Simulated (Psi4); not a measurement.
# BaF (SMILES [F][Ba]): USCAN/def2-SVP (core potential, ints tolerance 1e-10, sweep point 5)

What is the vertical electron affinity of BaF at USCAN/def2-SVP (core potential, ints tolerance 1e-10, sweep point 5)? 

The results are computed with Psi4 1.11.

4 further runs of the same task are left out: 4 set aside as unsound or not needed.

## 1. The system as given

The species is BaF (2 atoms), meant as a doublet with charge 0. As SMILES, `[F][Ba]`. Geometry: relaxed at PBE0-D4/def2-TZVP.

Bond lengths: F1–Ba2 2.149 Å.

## 2. A single-point energy at USCAN/def2-SVP (core potential, ints tolerance 1e-10, sweep point 5)

File baf.dat:

```
memory 1600 MB

molecule m {
  0 2
  F      0.00000000     0.00000000    -0.15909604
  Ba     0.00000000     0.00000000     3.90135848
  units bohr
  symmetry c1
}

set basis def2-SVP
set reference uks
set puream true
set scf_type direct
set dft_radial_points 99
set dft_spherical_points 590
set ints_tolerance 1e-10
set maxiter 100

result, w = energy('scan', return_wfn=True)
print_variables()
```

On the command line:

```
$ psi4 -n 1 baf.dat baf.out
```

baf.out:

```text
Psi4 1.11 release

   => Loading Basis Set <=

    Name: DEF2-SVP
    Role: ORBITAL
    Keyword: BASIS

    !!!  WARNING: ECP capability is in beta. Please check occupations closely.  !!!

         ---------------------------------------------------------
                                   SCF
                              UKS Reference
                        1 Threads,   1525 MiB Core
         ---------------------------------------------------------

  ==> Geometry <==

    Molecular point group: c1
    Full point group: C_inf_v

    Geometry (in Bohr), charge = 0, multiplicity = 2:

       Center              X                  Y                   Z               Mass
    ------------   -----------------  -----------------  -----------------  -----------------
         F            0.000000000000     0.000000000000    -3.568801509284    18.998403162730
         BA           0.000000000000     0.000000000000     0.491653010716   137.905247000000

  Running in c1 symmetry.

  Rotational constants: A = ************  B =      0.21867  C =      0.21867 [cm^-1]
  Rotational constants: A = ************  B =   6555.42405  C =   6555.42405 [MHz]
  Nuclear repulsion =   22.165006295896152

  Charge       = 0
  Multiplicity = 2
  Electrons    = 19
  Nalpha       = 10
  Nbeta        = 9

  ==> Algorithm <==

  SCF Algorithm Type is DIRECT.
  DIIS enabled.
  MOM disabled.
  Fractional occupation disabled.
  Guess Type is SAD.
  Energy threshold   = 1.00e-06
  Density threshold  = 1.00e-06
  Integral threshold = 1.00e-10

  ==> Primary Basis <==

  Basis Set: DEF2-SVP
    Blend: DEF2-SVP
    Number of shells: 16
    Number of basis functions: 44
    Number of Cartesian functions: 50
    Spherical Harmonics?: true
    Max angular momentum: 3

  Core potential: DEF2-SVP
    Number of shells: 4
    Number of ECP primitives: 10
    Number of ECP core electrons: 46
    Max angular momentum: 3

  ==> DFT Potential <==

   => LibXC <=

    Version 7.1.2

   => Composite Functional: SCAN <=

    Deriv               =              1
    GGA                 =           TRUE
    Meta                =           TRUE

    Exchange Hybrid     =          FALSE
    MP2 Hybrid          =          FALSE

   => Exchange Functionals <=

    1.0000   XC_MGGA_X_SCAN

   => Correlation Functionals <=

    1.0000   XC_MGGA_C_SCAN

   => LibXC Density Thresholds  <==

    XC_MGGA_C_SCAN:  1.00E-15
    XC_MGGA_X_SCAN:  1.00E-15

   => Molecular Quadrature <=

    Radial Scheme          =       TREUTLER
    Pruning Scheme         =           NONE
    Nuclear Scheme         =       TREUTLER

    Blocking Scheme        =         OCTREE
    BS radius alpha        =              1
    Pruning alpha          =              1
    Radial Points          =             99
    Spherical Points       =            590
    Total Points           =         111226
    Total Blocks           =            946
    Max Points             =            256
    Max Functions          =             44
    Weights Tolerance      =       1.00E-15

   => Loading Basis Set <=

    Name: (DEF2-SVP AUX)
    Role: JKFIT
    Keyword: DF_BASIS_SCF

  Starting with a DF guess...

  ==> Integral Setup <==

  DFHelper Memory: AOs need 0.004 GiB; user supplied 0.798 GiB.
  SCF_SUBTYPE=INCORE selected. In-core MEM_DF algorithm will be used.
  Using in-core AOs.

  ==> MemDFJK: Density-Fitted J/K Matrices <==

    J tasked:                   Yes
    K tasked:                    No
    wK tasked:                   No
    Memory [MiB]:               817
    Algorithm:                 Core
    Schwarz Cutoff:           1E-10
    Mask sparsity (%):       0.0000
    Fitting Condition:        1E-10

   => Auxiliary Basis Set <=

  Basis Set: (DEF2-SVP AUX)
    Blend: DEF2-UNIVERSAL-JKFIT
    Number of shells: 59
    Number of basis functions: 207
    Number of Cartesian functions: 264
    Spherical Harmonics?: true
    Max angular momentum: 5

  Cached 100.0% of DFT collocation blocks in 0.320 [GiB].

  Minimum eigenvalue in the overlap matrix is 5.3719120986E-02.
  Reciprocal condition number of the overlap matrix is 1.8834185282E-02.
    Using symmetric orthogonalization.

  ==> Pre-Iterations <==

  SCF Guess: Superposition of Atomic Densities via on-the-fly atomic UHF (no occupation information).

   -------------------------
    Irrep   Nso     Nmo
   -------------------------
     A         44      44
   -------------------------
    Total      44      44
   -------------------------

  ==> Iterations <==

                           Total Energy        Delta E     RMS |[F,P]|

   @DF-UKS iter SAD:  -124.95037429336055   -1.24950e+02   0.00000e+00
   @DF-UKS iter   1:  -125.12777442430799   -1.77400e-01   1.34086e-02 ADIIS/DIIS
   @DF-UKS iter   2:  -118.81763037472017    6.31014e+00   7.63146e-02 ADIIS/DIIS
   @DF-UKS iter   3:  -124.96829076597108   -6.15066e+00   2.06744e-02 ADIIS/DIIS
   @DF-UKS iter   4:  -125.25968384576166   -2.91393e-01   3.23604e-03 ADIIS/DIIS
   @DF-UKS iter   5:  -125.26804315242337   -8.35931e-03   3.15035e-04 ADIIS/DIIS
   @DF-UKS iter   6:  -125.26817623070173   -1.33078e-04   3.54595e-05 DIIS
   @DF-UKS iter   7:  -125.26817734805581   -1.11735e-06   1.51290e-05 DIIS
   @DF-UKS iter   8:  -125.26817753439913   -1.86343e-07   1.24897e-06 DIIS
   @DF-UKS iter   9:  -125.26817753690847   -2.50934e-09   3.07785e-07 DIIS

  DF guess converged.

  ==> DirectJK: Integral-Direct J/K Matrices <==

    J tasked:                  Yes
    K tasked:                   No
    wK tasked:                  No
    Integrals threads:           1
    Screening Type:           CSAM
    Screening Cutoff:        1E-10
    Incremental Fock:           No

   @UKS iter  10:  -125.26814053789388   -1.25268e+02   1.72591e-06 DIIS
   @UKS iter  11:  -125.26814054180363   -3.90975e-09   3.34121e-07 DIIS
  Energy and wave function converged.

  ==> Post-Iterations <==

   Electrons on quadrature grid:
      Nalpha   =   10.0000027169 ; deviation = 2.717e-06
      Nbeta    =    9.0000027438 ; deviation = 2.744e-06
      Ntotal   =   19.0000054607 ; deviation = 5.461e-06

   @Spin Contamination Metric:   7.467739276E-04
   @S^2 Expected:                7.500000000E-01
   @S^2 Observed:                7.507467739E-01
   @S   Expected:                5.000000000E-01
   @S   Observed:                5.000000000E-01

    Orbital Energies [Eh]
    ---------------------

    Alpha Occupied:

       1A    -24.394993     2A     -1.277907     3A     -1.003820
       4A     -0.700125     5A     -0.700125     6A     -0.678841
       7A     -0.292128     8A     -0.292128     9A     -0.285642
      10A     -0.111570

    Alpha Virtual:

      11A     -0.052795    12A     -0.052764    13A     -0.047359
      14A     -0.047359    15A     -0.035740    16A      0.005364
      17A      0.005364    18A      0.038037    19A      0.079053
      20A      0.086322    21A      0.086387    22A      0.098130
      23A      0.098130    24A      0.132975    25A      0.260777
      26A      0.260777    27A      0.264008    28A      0.264014
      29A      0.274238    30A      0.274238    31A      0.311215
      32A      1.075138    33A      1.075138    34A      1.176735
      35A      1.305668    36A      1.318183    37A      1.318183
      38A      1.959951    39A      3.157978    40A      3.158144
      41A      3.168783    42A      3.168783    43A      3.196629
      44A     83.305570

    Beta Occupied:

       1A    -24.395412     2A     -1.275023     3A     -1.004450
       4A     -0.696801     5A     -0.696801     6A     -0.676848
       7A     -0.292510     8A     -0.292510     9A     -0.285692

    Beta Virtual:

      10A     -0.069000    11A     -0.026937    12A     -0.026937
      13A     -0.026360    14A     -0.026351    15A     -0.013885
      16A      0.017967    17A      0.017967    18A      0.025160
      19A      0.065383    20A      0.065393    21A      0.077869
      22A      0.081591    23A      0.081591    24A      0.125297
      25A      0.267982    26A      0.267982    27A      0.271315
      28A      0.271344    29A      0.281709    30A      0.281709
      31A      0.318309    32A      1.087362    33A      1.087362
      34A      1.179425    35A      1.305317    36A      1.323200
      37A      1.323200    38A      1.965266    39A      3.157313
      40A      3.157405    41A      3.168029    42A      3.168029
      43A      3.196087    44A     83.310972

    Final Occupation by Irrep:
              A
    DOCC [     9 ]
    SOCC [     1 ]
    NA   [    10 ]
    NB   [     9 ]

  @UKS Final Energy:  -125.26814054180363

   => Energetics <=

    Nuclear Repulsion Energy =             22.1650062958961520
    One-Electron Energy =                -226.3690209106957241
    Two-Electron Energy =                  93.1033624332129222
    DFT Exchange-Correlation Energy =     -14.1674883602169839
    Empirical Dispersion Energy =           0.0000000000000000
    VV10 Nonlocal Energy =                  0.0000000000000000
    Total Energy =                       -125.2681405418036320

  UHF NO Occupations:
  HONO-2 :    8  A 1.9999378
  HONO-1 :    9  A 1.9998389
  HONO-0 :   10  A 1.0000000
  LUNO+0 :   11  A 0.0001611
  LUNO+1 :   12  A 0.0000622
  LUNO+2 :   13  A 0.0000622
  LUNO+3 :   14  A 0.0000414

Computation Completed

Properties will be evaluated at   0.000000,   0.000000,   0.000000 [a0]

Properties computed using the SCF density matrix

 Multipole Moments:

 ------------------------------------------------------------------------------------
     Multipole            Electronic (a.u.)      Nuclear  (a.u.)        Total (a.u.)
 ------------------------------------------------------------------------------------

 L = 1.  Multiply by 2.5417464519 to convert [e a0] to [Debye]
 Dipole X            :          0.0000000            0.0000000            0.0000000
 Dipole Y            :          0.0000000            0.0000000            0.0000000
 Dipole Z            :         28.2958488          -27.2026835            1.0931654
 Magnitude           :                                                    1.0931654

 ------------------------------------------------------------------------------------

	total time  =          8 seconds =       0.13 minutes

  Variable Map:
  ----------------------------------------------------------------------------
  "CURRENT ENERGY"              =>    -125.268140541804
  "CURRENT REFERENCE ENERGY"    =>    -125.268140541804
  "DD SOLVATION ENERGY"         =>       0.000000000000
  "DFT FUNCTIONAL TOTAL ENERGY" =>    -125.268140541804
  "DFT TOTAL ENERGY"            =>    -125.268140541804
  "DFT VV10 ENERGY"             =>       0.000000000000
  "DFT XC ENERGY"               =>     -14.167488360217
  "GRID ELECTRONS ALPHA"        =>      10.000002716883
  "GRID ELECTRONS BETA"         =>       9.000002743850
  "GRID ELECTRONS TOTAL"        =>      19.000005460733
  "NUCLEAR REPULSION ENERGY"    =>      22.165006295896
  "ONE-ELECTRON ENERGY"         =>    -226.369020910696
  "PCM POLARIZATION ENERGY"     =>       0.000000000000
  "PE ENERGY"                   =>       0.000000000000
  "SCF ITERATION ENERGY"        =>    -125.268140541804
  "SCF ITERATIONS"              =>      11.000000000000
  "SCF TOTAL ENERGY"            =>    -125.268140541804
  "TWO-ELECTRON ENERGY"         =>      93.103362433213
  "XC GRID RADIAL POINTS"       =>      99.000000000000
  "XC GRID SPHERICAL POINTS"    =>     590.000000000000
  "XC GRID TOTAL POINTS"        =>  111226.000000000000

  Array Variable Map:
  ----------------------------------------------------------------------------
  "CURRENT DIPOLE"              =>       0.000000033165 ... 1.093165351496 1 by 3
  "SCF DIPOLE"                  =>       0.000000033165 ... 1.093165351496 1 by 3
  "SCF TOTAL ENERGIES"          =>    -125.268140537894 ... -125.268140541804 1 by 2

    Psi4 run time: 0:00:08.56
```

Run time: 11 s. Hardware: 1 thread of Intel Xeon at 2.70GHz, shared host; peak memory 0.54 GiB.

(Part 1 of 2 ends here.)
